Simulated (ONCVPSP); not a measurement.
# Pseudopotential generation for Pa: ONCV, PBE

Aim: build the potential from the settings below, then test how well it stands in for the atom: other configurations, scattering, ghost states and the plane-wave cutoff that it needs.

Method: ONCVPSP 4.0.1, PBE, scalar-relativistic.

**1. The design**

The settings as typed:

| Quantity | Value |
| --- | --- |
| element | protactinium (Pa, Z = 91) |
| type | optimised norm-conserving Vanderbilt (ONCV) |
| frozen core | [Xe] 4f14 5d10 |
| valence charge | 13 |
| reference configuration | 5f2 6s2 6p6 6d1 7s2 |
| partial waves | 6s+7s: rc 1.95 bohr, ncon 4, nbas 8, qcut 4.8 1/bohr, 2 projectors; 6p: rc 2.50 bohr, ncon 4, nbas 8, qcut 6 1/bohr, 2 projectors, debl 1.9 Ha; 6d: rc 3.80 bohr, ncon 3, nbas 7, qcut 4 1/bohr, 3 projectors, debl 1.8 Ha; 5f: rc 1.35 bohr, ncon 3, nbas 6, qcut 8.3 1/bohr, 2 projectors, debl 0.9 Ha |
| local potential | polynomial inside 0.95 bohr (lpopt 5, dvloc0 -1 Ha) |
| core correction | not asked for |

The outer shells as boxes (Hund's rule for the drawing; the calculation is spin-unpolarised):

```
[Xe] core
4f [↑↓][↑↓][↑↓][↑↓][↑↓][↑↓][↑↓]
5d [↑↓][↑↓][↑↓][↑↓][↑↓]
5f [↑ ][↑ ][  ][  ][  ][  ][  ]
6s [↑↓]
6p [↑↓][↑↓][↑↓]
6d [↑ ][  ][  ][  ][  ]
7s [↑↓]
```

**2. Generation**

File Pa.dat:

```
# ATOM AND REFERENCE CONFIGURATION
# atsym  z   nc   nv     iexc    psfile
  Pa 91.00   13    5        4      upf
#
#   n    l    f
    1    0    2.00
    2    0    2.00
    2    1    6.00
    3    0    2.00
    3    1    6.00
    3    2   10.00
    4    0    2.00
    4    1    6.00
    4    2   10.00
    4    3   14.00
    5    0    2.00
    5    1    6.00
    5    2   10.00
    5    3    2.00
    6    0    2.00
    6    1    6.00
    6    2    1.00
    7    0    2.00
#
# PSEUDOPOTENTIAL AND OPTIMIZATION
# lmax
    3
#
#   l,   rc,      ep,       ncon, nbas, qcut
    0    1.95    0.00    4    8    4.80
    1    2.50    0.00    4    8    6.00
    2    3.80    0.00    3    7    4.00
    3    1.35    0.00    3    6    8.30
#
# LOCAL POTENTIAL
# lloc, lpopt,  rc(5),   dvloc0
    4    5    0.95   -1.00
#
# VANDERBILT-KLEINMAN-BYLANDER PROJECTORs
# l, nproj, debl
    0    2    0.90
    1    2    1.90
    2    3    1.80
    3    2    0.90
#
# MODEL CORE CHARGE
# icmod, fcfact, rcfact
    0    0.00    0.00
#
# LOG DERIVATIVE ANALYSIS
# epsh1, epsh2, depsh
   -3.00    5.00    0.02
#
# OUTPUT GRID
# rlmax, drl
    6.00    0.01
#
# TEST CONFIGURATIONS
# ncnf
    4
# nvcnf
#   n    l    f
    5
    5    3    2.00
    6    0    2.00
    6    1    6.00
    6    2    1.00
    7    0    1.00
#
    5
    5    3    2.00
    6    0    2.00
    6    1    6.00
    6    2    1.00
    7    0    0.00
#
    5
    5    3    2.00
    6    0    2.00
    6    1    6.00
    6    2    0.00
    7    0    0.00
#
    5
    5    3    3.00
    6    0    2.00
    6    1    6.00
    6    2    1.00
    7    0    0.00
#
```

Command:

```bash
$ oncvpsp.x < Pa.dat > Pa.out
```

What the program wrote to Pa.out (without the consistency checks and plot data):

```text
ONCVPSP  (Optimized Norm-Conservinng Vanderbilt PSeudopotential)
scalar-relativistic version 4.0.1

#   n    l    f        energy (Ha)
    1    0    2.00    -4.1546853E+03
    2    0    2.00    -7.7355449E+02
    2    1    6.00    -6.4460780E+02
    3    0    2.00    -1.9454689E+02
    3    1    6.00    -1.5866948E+02
    3    2   10.00    -1.2712722E+02
    4    0    2.00    -4.9199858E+01
    4    1    6.00    -3.7481585E+01
    4    2   10.00    -2.5541853E+01
    4    3   14.00    -1.2821081E+01
    5    0    2.00    -1.0828283E+01
    5    1    6.00    -7.2366864E+00
    5    2   10.00    -3.4216889E+00
    5    3    2.00    -8.6325789E-02
    6    0    2.00    -1.6784962E+00
    6    1    6.00    -8.2314797E-01
    6    2    1.00    -8.6940011E-02
    7    0    2.00    -1.5294154E-01

Reference configufation results
  iterations    26
  all-electron total energy (Ha)   -2.72059121D+04

Begin loop to  construct optimized pseudo wave functions
and semi-local pseudopoentials for all angular momenta

Calculating optimized projector #   1

 for l=   0

    Fraction of norm inside rc  0.833564
    Optimizing pswf for qcut=   4.79 a_B^-1,  ecut=  11.48 Ha
    Residual kinetic energy error=  5.83D-04 Ha

    Energy error per electron        Cutoff
         Ha          eV             Ha
         0.01000     0.27211        8.41
         0.00100     0.02721       11.19
         0.00010     0.00272       37.69
         0.00001     0.00027       48.29

Calculating optimized projector #   2

 for l=   0

    Fraction of norm inside rc  0.047480
    Optimizing pswf for qcut=   4.79 a_B^-1,  ecut=  11.48 Ha
    Residual kinetic energy error=  2.06D-04 Ha

    Energy error per electron        Cutoff
         Ha          eV             Ha
         0.01000     0.27211        6.84
         0.00100     0.02721        9.82
         0.00010     0.00272       12.97
         0.00001     0.00027       30.84

   Wellstate for l =  1  n =  8
     eigenvalue =   1.0769
     asymptotic potential =   1.5769
     half-point radius =  5.0069

Calculating optimized projector #   1

 for l=   1

    Fraction of norm inside rc  0.853064
    Optimizing pswf for qcut=   5.99 a_B^-1,  ecut=  17.96 Ha
    Residual kinetic energy error=  1.03D-07 Ha

    Energy error per electron        Cutoff
         Ha          eV             Ha
         0.01000     0.27211        7.22
         0.00100     0.02721       10.78
         0.00010     0.00272       13.18
         0.00001     0.00027       15.12

Calculating optimized projector #   2

 for l=   1

    Fraction of norm inside rc  0.132903
    Optimizing pswf for qcut=   5.99 a_B^-1,  ecut=  17.96 Ha
    Residual kinetic energy error=  1.04D-06 Ha

    Energy error per electron        Cutoff
         Ha          eV             Ha
         0.01000     0.27211        7.90
         0.00100     0.02721       11.72
         0.00010     0.00272       14.24
         0.00001     0.00027       16.16

   Wellstate for l =  2  n =  9
     eigenvalue =   1.7131
     asymptotic potential =   2.2131
     half-point radius =  6.4989

   Wellstate for l =  2  n = 11
     eigenvalue =   3.5131
     asymptotic potential =   4.0131
     half-point radius =  6.6504

Calculating optimized projector #   1

 for l=   2

    Fraction of norm inside rc  0.694561
    Optimizing pswf for qcut=   4.00 a_B^-1,  ecut=   7.99 Ha
    Residual kinetic energy error=  2.18D-08 Ha

    Energy error per electron        Cutoff
         Ha          eV             Ha
         0.01000     0.27211        3.13
         0.00100     0.02721        4.40
         0.00010     0.00272        5.39
         0.00001     0.00027        6.28

Calculating optimized projector #   2

 for l=   2

    Fraction of norm inside rc  0.246040
    Optimizing pswf for qcut=   4.00 a_B^-1,  ecut=   7.99 Ha
    Residual kinetic energy error=  2.45D-06 Ha

    Energy error per electron        Cutoff
         Ha          eV             Ha
         0.01000     0.27211        4.43
         0.00100     0.02721        6.10
         0.00010     0.00272        6.80
         0.00001     0.00027        7.53

Calculating optimized projector #   3

 for l=   2

    Fraction of norm inside rc  0.182692
    Optimizing pswf for qcut=   4.00 a_B^-1,  ecut=   7.99 Ha
    Residual kinetic energy error=  2.16D-04 Ha

    Energy error per electron        Cutoff
         Ha          eV             Ha
         0.01000     0.27211        5.38
         0.00100     0.02721        6.03
         0.00010     0.00272       10.64
         0.00001     0.00027       20.31

   Wellstate for l =  3  n =  6
     eigenvalue =   0.8137
     asymptotic potential =   1.3137
     half-point radius =  4.2110

Calculating optimized projector #   1

 for l=   3

    Fraction of norm inside rc  0.458615
    Optimizing pswf for qcut=   8.31 a_B^-1,  ecut=  34.51 Ha
    Residual kinetic energy error=  4.16D-03 Ha

    Energy error per electron        Cutoff
         Ha          eV             Ha
         0.01000     0.27211       31.58
         0.00100     0.02721       71.57
         0.00010     0.00272      119.82

Calculating optimized projector #   2

 for l=   3

    Fraction of norm inside rc  0.107814
    Optimizing pswf for qcut=   8.31 a_B^-1,  ecut=  34.51 Ha
    Residual kinetic energy error=  1.87D-03 Ha

    Energy error per electron        Cutoff
         Ha          eV             Ha
         0.01000     0.27211       29.23
         0.00100     0.02721       36.57
         0.00010     0.00272       79.36
         0.00001     0.00027      162.48

Construct Vanderbilt / Kleinmman-Bylander projectors

B matrix Hermiticity error, ll=   0
   1   2    1.4654E-04

  Orthonormal projector coefficients  1.6740E+01  1.4162E+00

B matrix Hermiticity error, ll=   1
   1   2   -1.8799E-04

  Orthonormal projector coefficients  1.2259E+01  8.4150E-01

B matrix Hermiticity error, ll=   2
   1   2    6.8175E-05
   1   3    1.4241E-04
   2   3   -9.0359E-05

  Orthonormal projector coefficients  8.8100E+00  9.3806E-01  6.2419E-02

B matrix Hermiticity error, ll=   3
   1   2    1.3522E-04

  Orthonormal projector coefficients  1.1716E+01 -9.5386E+00

Pseudoatom total energy  -42.953393

Diagnostic tests using Vanderbilt-Kleinman-Bylander pseudopotentials
  1 or more projectors used as specified by nproj input data

   l    rcore       rmatch      e in        delta e   norm test  slope test

   0   1.9580033   2.0174525  -1.6784962  -0.0000032   1.0001318   1.0001384
   0   1.9580033   2.0174525  -0.1529415   0.0000028   1.0000483   1.0000448

   1   2.5022496   2.5782233  -0.8231480  -0.0000009   1.0000849   1.0000897
   1   2.5022496   2.5782233   1.0768520   0.0000186   1.0001910   1.0001910

   2   3.8035512   3.9190353  -0.0869400  -0.0000022   1.0001761   1.0001577
   2   3.8035512   3.9190353   1.7130600   0.0000020   1.0001216   1.0001216
   2   3.8035512   3.9190353   3.5130600   0.0000149   1.0001411   1.0001411

   3   1.3512590   1.3922862  -0.0863258  -0.0001362   1.0000569   0.9992526
   3   1.3512590   1.3922862   0.8136742  -0.0002711   1.0003309   1.0003309

 Testing for bound ghosts
   n   l    E NL Schr. Eq   E Basis Diag.   E Cutoff

       0                      -18.902502     68.69  WARNING - GHOST(-)
   1   0       -1.678499       -1.678495     68.69
   2   0       -0.152939       -0.090142     68.69

       1                       -8.514425     48.51  WARNING - GHOST(-)
   2   1       -0.823149       -0.823141     48.51

   3   2       -0.086942       -0.086707     23.82

   4   3       -0.086462       -0.070069    117.80

 Testing for highly-localized positive-energy ghosts
       l    <radius>/rc     E Basis Diag.   E Cutoff

       0        0.638825        4.199138     68.69  WARNING - GHOST(+)

       2        0.161019        0.016012     23.82  WARNING - GHOST(+)

       3        0.827691       32.441277    117.80  WARNING - GHOST(+)

Test configuration 0

   n   l     f        eae           eps        diff
   1   0  2.0000-4154.68530992
   2   0  2.0000 -773.55449101
   2   1  6.0000 -644.60780147
   3   0  2.0000 -194.54688727
   3   1  6.0000 -158.66947650
   3   2 10.0000 -127.12722405
   4   0  2.0000  -49.19985823
   4   1  6.0000  -37.48158467
   4   2 10.0000  -25.54185322
   4   3 14.0000  -12.82108057
   5   0  2.0000  -10.82828321
   5   1  6.0000   -7.23668636
   5   2 10.0000   -3.42168886
   5   3  2.0000   -0.08632579   -0.08646195   -1.36D-04
   6   0  2.0000   -1.67849623   -1.67849940   -3.16D-06
   6   1  6.0000   -0.82314797   -0.82314883   -8.57D-07
   6   2  1.0000   -0.08694001   -0.08694222   -2.21D-06
   7   0  2.0000   -0.15294154   -0.15293877    2.78D-06

    Total energies and differences
      AE_ref= -2.72059121D+04  AE_tst= -2.72059121D+04  dif=  0.00D+00
      PS_ref= -4.29533929D+01  PS_tst= -4.29533929D+01  dif= -2.13D-13
      PSP excitation error=  2.13D-13

Test configuration 1

   n   l     f        eae           eps        diff
   1   0  2.0000-4154.90484182
   2   0  2.0000 -773.77307623
   2   1  6.0000 -644.82640850
   3   0  2.0000 -194.76509858
   3   1  6.0000 -158.88768961
   3   2 10.0000 -127.34542134
   4   0  2.0000  -49.41815197
   4   1  6.0000  -37.69987797
   4   2 10.0000  -25.76012630
   4   3 14.0000  -13.03931303
   5   0  2.0000  -11.04646966
   5   1  6.0000   -7.45489924
   5   2 10.0000   -3.63992666
   5   3  2.0000   -0.30351934   -0.30375759   -2.38D-04
   6   0  2.0000   -1.89764800   -1.89770065   -5.26D-05
   6   1  6.0000   -1.04214808   -1.04203572    1.12D-04
   6   2  1.0000   -0.28714305   -0.28705082    9.22D-05
   7   0  1.0000   -0.33524932   -0.33522230    2.70D-05

    Total energies and differences
      AE_ref= -2.72059121D+04  AE_tst= -2.72056700D+04  dif=  2.42D-01
      PS_ref= -4.29533929D+01  PS_tst= -4.27111402D+01  dif=  2.42D-01
      PSP excitation error= -1.24D-04

Test configuration 2

   n   l     f        eae           eps        diff
   1   0  2.0000-4155.16060262
   2   0  2.0000 -774.02761036
   2   1  6.0000 -645.08096444
   3   0  2.0000 -195.01908054
   3   1  6.0000 -159.14167013
   3   2 10.0000 -127.59939485
   4   0  2.0000  -49.67216155
   4   1  6.0000  -37.95387320
   4   2 10.0000  -26.01408743
   4   3 14.0000  -13.29321723
   5   0  2.0000  -11.30010344
   5   1  6.0000   -7.70848227
   5   2 10.0000   -3.89339336
   5   3  2.0000   -0.55399868   -0.55390687    9.18D-05
   6   0  2.0000   -2.15114601   -2.15086895    2.77D-04
   6   1  6.0000   -1.29344653   -1.29292397    5.23D-04
   6   2  1.0000   -0.51443198   -0.51411558    3.16D-04

    Total energies and differences
      AE_ref= -2.72059121D+04  AE_tst= -2.72052355D+04  dif=  6.77D-01
      PS_ref= -4.29533929D+01  PS_tst= -4.22764646D+01  dif=  6.77D-01
      PSP excitation error= -2.39D-04

Test configuration 3

psatom: WARNING lschvkbb convergence error n,l,iter=   4   3   3
ea(ii),et,emin,emax -8.646195E-02 -9.510815E-02 -9.510815E-02 -9.510815E-02
run_config: WARNING for fully non-local PS atom, stg. 1
 WARNING no output for configuration 4

Test configuration 4

   n   l     f        eae           eps        diff
   1   0  2.0000-4154.74071947
   2   0  2.0000 -773.60083571
   2   1  6.0000 -644.65473806
   3   0  2.0000 -194.58415469
   3   1  6.0000 -158.70678257
   3   2 10.0000 -127.16490643
   4   0  2.0000  -49.23839552
   4   1  6.0000  -37.52036263
   4   2 10.0000  -25.58056565
   4   3 14.0000  -12.85885263
   5   0  2.0000  -10.86761502
   5   1  6.0000   -7.27853129
   5   2 10.0000   -3.46980631
   5   3  3.0000   -0.17751566   -0.17773959   -2.24D-04
   6   0  2.0000   -1.76689795   -1.76578179    1.12D-03
   6   1  6.0000   -0.93552045   -0.93458919    9.31D-04
   6   2  1.0000   -0.23008328   -0.23033797   -2.55D-04

    Total energies and differences
      AE_ref= -2.72059121D+04  AE_tst= -2.72055933D+04  dif=  3.19D-01
      PS_ref= -4.29533929D+01  PS_tst= -4.26333355D+01  dif=  3.20D-01
      PSP excitation error= -1.24D-03
```

Run time: 4.8 s. Hardware: 1 thread of Intel Xeon 6975P-C, shared host.

All-electron and pseudo partial waves u(r) = r·R(r), from the program's wave files:

| r (bohr) | 6p AE | 6p PS | 6d AE | 6d PS |
| --- | --- | --- | --- | --- |
| 0.190 | 0.0935 | 0.0151 | 0.0756 | 0.0025 |
| 0.380 | 0.0602 | 0.0643 | 0.0675 | 0.0161 |
| 0.570 | -0.4399 | 0.1550 | -0.2009 | 0.0429 |
| 0.760 | -0.3149 | 0.2874 | -0.2560 | 0.0850 |
| 0.950 | 0.1008 | 0.4484 | -0.1399 | 0.1444 |
| 1.140 | 0.4861 | 0.6116 | 0.0357 | 0.2187 |
| 1.330 | 0.7352 | 0.7460 | 0.2060 | 0.3008 |
| 1.520 | 0.8506 | 0.8273 | 0.3457 | 0.3823 |
| 1.710 | 0.8674 | 0.8471 | 0.4491 | 0.4554 |
| 1.900 | 0.8218 | 0.8123 | 0.5192 | 0.5143 |
| 2.090 | 0.7429 | 0.7403 | 0.5618 | 0.5560 |
| 2.280 | 0.6504 | 0.6501 | 0.5834 | 0.5804 |
| 2.470 | 0.5568 | 0.5567 | 0.5894 | 0.5893 |
| 2.660 | 0.4690 | 0.4689 | 0.5844 | 0.5859 |
| 2.850 | 0.3903 | 0.3903 | 0.5718 | 0.5737 |
| 3.040 | 0.3220 | 0.3219 | 0.5542 | 0.5556 |
| 3.230 | 0.2638 | 0.2638 | 0.5334 | 0.5341 |
| 3.420 | 0.2150 | 0.2149 | 0.5105 | 0.5107 |
| 3.610 | 0.1744 | 0.1744 | 0.4864 | 0.4864 |
| 3.800 | 0.1410 | 0.1410 | 0.4618 | 0.4617 |
| 3.990 | 0.1136 | 0.1136 | 0.4370 | 0.4369 |
| 4.180 | 0.0914 | 0.0913 | 0.4123 | 0.4122 |
| 4.370 | 0.0733 | 0.0732 | 0.3880 | 0.3879 |
| 4.560 | 0.0586 | 0.0586 | 0.3643 | 0.3642 |
| 4.750 | 0.0468 | 0.0468 | 0.3413 | 0.3412 |
| 4.940 | 0.0373 | 0.0373 | 0.3192 | 0.3191 |

**3. The configuration tests of the same run**

1 test gave no usable energy difference (5f2 6s2 6p6 6d0 7s0).

Excitation and ionisation energies from 5f2 6s2 6p6 6d1 7s2, with the error of the potential.

| valence configuration | charge | ΔE all-electron (eV) | error AE − PS (meV) |
| --- | --- | --- | --- |
| 5f2 6s2 6p6 6d1 7s1 | +1 | 6.589 | -3.4 |
| 5f2 6s2 6p6 6d1 7s0 | +2 | 18.414 | -6.5 |
| 5f3 6s2 6p6 6d1 7s0 | +1 | 8.675 | -34 |

**4. Scattering by logarithmic derivatives**

Taken from the files of the generation run. The phase is arctan(r·R′/R) of the radial function R, unwrapped, with energies in Ha. A pole is an energy at which the radial function vanishes at the test radius. The pseudo phase is shifted by a multiple of π to meet the all-electron one at the reference energy. Levels narrower than the energy grid can be missing from the poles. The last column is the largest difference on the grid between −0.5 and +0.5 Ha.

| channel | radius (bohr) | reference (Ha) | poles AE | poles PS | window around the reference with phases within 0.05 rad (Ha) | largest difference near zero (rad) |
| --- | --- | --- | --- | --- | --- | --- |
| s | 1.98 | -0.15 | -0.82 | -0.82, 4.06 | below 2.0 | 0.000 |
| p | 2.53 | -0.82 | -0.41, 4.05 | -0.41, 3.95 | the whole range | 0.000 |
| d | 3.85 | -0.09 | 0.11, 1.76, 4.37 | 0.00, 0.11, 1.76, 4.37 | below 0.0 | 3.140 |
| f | 1.37 | -0.09 | 2.33 | 2.33 | the whole range | 0.000 |

Phases (rad) along the scan:

| E (Ha) | d AE | d PS | p AE | p PS |
| --- | --- | --- | --- | --- |
| -2.98 | 1.450 | 1.450 | 1.336 | 1.336 |
| -2.54 | 1.438 | 1.438 | 1.296 | 1.296 |
| -2.10 | 1.422 | 1.422 | 1.226 | 1.226 |
| -1.66 | 1.399 | 1.399 | 1.059 | 1.059 |
| -1.22 | 1.361 | 1.361 | 0.174 | 0.173 |
| -0.78 | 1.281 | 1.281 | -1.326 | -1.326 |
| -0.34 | 0.877 | 0.876 | -1.597 | -1.597 |
| 0.10 | -1.562 | -4.702 | -1.732 | -1.732 |
| 0.54 | -2.146 | -5.284 | -1.885 | -1.885 |
| 0.98 | -4.377 | -7.518 | -2.231 | -2.231 |
| 1.42 | -4.635 | -7.777 | -3.440 | -3.441 |
| 1.86 | -4.732 | -7.874 | -4.260 | -4.261 |
| 2.30 | -4.837 | -7.978 | -4.482 | -4.484 |
| 2.74 | -5.325 | -8.466 | -4.580 | -4.582 |
| 3.18 | -7.591 | -10.733 | -4.638 | -4.641 |
| 3.62 | -7.765 | -10.906 | -4.679 | -4.684 |
| 4.06 | -7.825 | -10.966 | -4.713 | -4.721 |
| 4.50 | -7.866 | -11.007 | -4.744 | -4.760 |
| 4.94 | -7.910 | -11.051 | -4.778 | -4.812 |

**5. Convergence and ghost test**

From the same output: the cutoffs (Ha) at which the residual kinetic energy of the hardest occupied pseudo-wave falls to 1 and 0.1 mHa per electron are 72 Ha and 120 Ha.

The program's own ghost test: GHOST(-) flagged for s at -514.4 eV, p at -231.7 eV; GHOST(+) flagged for s at 114.3 eV, d at 0.44 eV, f at 882.8 eV.

Cutoff (Ha) at which the first wave of each channel reaches a given error (Ha per electron):

| error | s | p | d | f |
| --- | --- | --- | --- | --- |
| 1.0e-02 | 8.4 | 7.2 | 3.1 | 31.6 |
| 3.2e-03 | 9.6 | 9.2 | 3.7 | 35.8 |
| 1.0e-03 | 11.2 | 10.8 | 4.4 | 71.6 |
| 3.2e-04 | 16.1 | 12.1 | 4.9 | 87.1 |
| 1.0e-04 | 37.7 | 13.2 | 5.4 | 119.8 |

**6. Results**

```
                                                quantity                                               value
  cutoffs for 1 and 0.1 mHa per electron, occupied waves                                    72 Ha and 120 Ha
                                            bound ghosts                    s at -514.36 eV, p at -231.69 eV
                                          GHOST(+) flags                 s at 114 eV, d at 0 eV, f at 883 eV
                            largest test error (AE − PS)  -34 meV, for 5f3 6s2 6p6 6d1 7s0 (1 test unsolved)
largest phase difference near zero energy, channels read                                           3.140 rad
```

What this shows: A bound ghost (s, p) makes it unfit for use: electrons can fall into a state that the atom doesn't have. By total energies transferability is fair where solved: the largest error is 34 meV on 8.7 eV, for 5f3 6s2 6p6 6d1 7s0. Of the tests 1 gave no usable energy difference, which is a warning in itself. By its cutoff, 72 Ha for the looser tolerance, it is very hard. At the looser tolerance the 5f wave is the slowest; 6s needs 11 Ha. Near zero energy the largest phase difference among the channels read is 3.14 rad, in the d channel. A step near π is an extra or missing state, not a misfit of shape. The program also flags highly localised states, GHOST(+) (s, d, f). These are tests on the free atom; a crystal test is still owed.
